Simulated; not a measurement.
# Rb3Sb2P3: a trial structure relaxed

The task: take a trial cell of Rb3Sb2P3 to zero force and stress.

Method: DFT PBE, scalar-relativistic, plane waves, PAW.

## 1. Starting point

It takes space group Pm-3m (No. 221, cubic). The conventional cell has a = 7.722 Å, b = 7.722 Å, c = 7.722 Å, α = 90.00°, β = 90.00°, γ = 90.00°. Rb (site symmetry 4/mmm) has 2 Sb at 3.86 Å and 4 P at 3.86 Å as nearest neighbours. Sb (site symmetry m-3m) is surrounded by 6 P at 3.86 Å. Sb (site symmetry m-3m) has 6 Rb at 3.86 Å as nearest neighbours. P (site symmetry 4/mmm) is surrounded by 4 Rb at 3.86 Å and 2 Sb at 3.86 Å.

Structure file:

```cif
data_structure
_symmetry_space_group_name_H-M 'P 1'
_symmetry_Int_Tables_number 1
_cell_length_a 7.7216
_cell_length_b 7.7216
_cell_length_c 7.7216
_cell_angle_alpha 90.000
_cell_angle_beta 90.000
_cell_angle_gamma 90.000
_cell_volume 460.38
loop_
_atom_site_label
_atom_site_type_symbol
_atom_site_fract_x
_atom_site_fract_y
_atom_site_fract_z
_atom_site_occupancy
Rb1 Rb 0.50000 0.00000 0.00000 1
Rb2 Rb 0.00000 0.50000 0.00000 1
Rb3 Rb 0.00000 0.00000 0.50000 1
Sb1 Sb 0.50000 0.50000 0.50000 1
Sb2 Sb 0.00000 0.00000 0.00000 1
P1 P 0.00000 0.50000 0.50000 1
P2 P 0.50000 0.00000 0.50000 1
P3 P 0.50000 0.50000 0.00000 1
```

Recipe of the guess: random cell by space group and Wyckoff sites (Pm-3m, No. 221). The dimensions are guesses.

## 2. Probe: one point on a coarse mesh

The input, input.yaml:

```yaml
crystal:
  lattice:
    - [7.72157822, 0.0, 0.0]
    - [0.0, 7.72157822, 0.0]
    - [0.0, 0.0, 7.72157822]
  atoms:
    - { symbol: Rb, position: [0.5, 0.0, 0.0] }
    - { symbol: Rb, position: [0.0, 0.5, 0.0] }
    - { symbol: Rb, position: [0.0, 0.0, 0.5] }
    - { symbol: Sb, position: [0.5, 0.5, 0.5] }
    - { symbol: Sb, position: [0.0, 0.0, 0.0] }
    - { symbol: P, position: [0.0, 0.5, 0.5] }
    - { symbol: P, position: [0.5, 0.0, 0.5] }
    - { symbol: P, position: [0.5, 0.5, 0.0] }
basis:
  ecutwfc: 420
kpoints:
  mp_grid: { grid: [2, 2, 2] }
hamiltonian:
  xc: pbe
scf:
  occupations: { method: gaussian, width: 0.1 }
  lower_state_search: "off"
output:
  forces: true
  stress: true
  eigenvalues: true
```

Started as:

```console
$ dft run input.yaml --threads 1 --pin off --max-ram 2048MiB --backend cpu --events-out ev --progress --plain --runs-dir out
```

The program printed (excerpt; [...] marks lines left out):

```text
Warning: RAYON_NUM_THREADS=1 ignored (pool sized by the plan → 1); use --threads N
[...]
Pseudopotentials: kind: paw
Pseudopotential: Rb, paw, valence charge 9, recommended cutoff 420 eV (normal), Rb.paw
Pseudopotential: Sb, paw, valence charge 15, recommended cutoff 420 eV (normal), Sb.paw
Pseudopotential: P, paw, valence charge 5, recommended cutoff 420 eV (normal), P.paw
Functional definition: PBE
[...]
Crystal: 8 atoms, lattice volume = 460.382 Å³
Basis set: ecut = 420 eV, 9045 PW (Γ), exchange–correlation on 108×108×108 points (8 copies of the dense FFT grid, shifted against one another)
Bands: 44, of which v1, the nominal top of the filled ones, is band 36 counted from 1 (35 counted from 0)
[...]
E sigma→0 (E₀):  -25028.182667 eV
Entropy (-TS):   -0.265935 eV (-33.242 meV/atom)
Fermi energy:    0.921891 eV
[...]
--- Forces (eV/Å), atoms counted from 1 ---
  atom   1  Rb    -0.00000000     0.00000000     0.00000000
  atom   2  Rb    -0.00000000    -0.00000000     0.00000000
  atom   3  Rb    -0.00000000    -0.00000000    -0.00000000
  atom   4  Sb     0.00000000    -0.00000000    -0.00000000
  atom   5  Sb    -0.00000000    -0.00000000     0.00000000
  atom   6  P     -0.00000000     0.00000000     0.00000000
  atom   7  P     -0.00000000     0.00000000    -0.00000000
  atom   8  P     -0.00000000     0.00000000     0.00000000
[...]
--- Stress (GPa, compression-positive) ---
       -2.735269       0.000000      -0.000000
       -0.000000      -2.735269       0.000000
        0.000000       0.000000      -2.735269
  P = ⅓ Tr σ = -2.7353 GPa (-27.353 kbar)
--- Band table (eV) ---
[...]
```

It took 5.9 s on 1 thread of Arm Neoverse V2, shared host; peak memory 0.56 GiB.

Read-out: pressure -2.7 GPa, largest force 0.00 eV/Å, gap on this mesh none (metal). A cheap, loose relaxation comes first.

(Continued in part 2 of 3.)
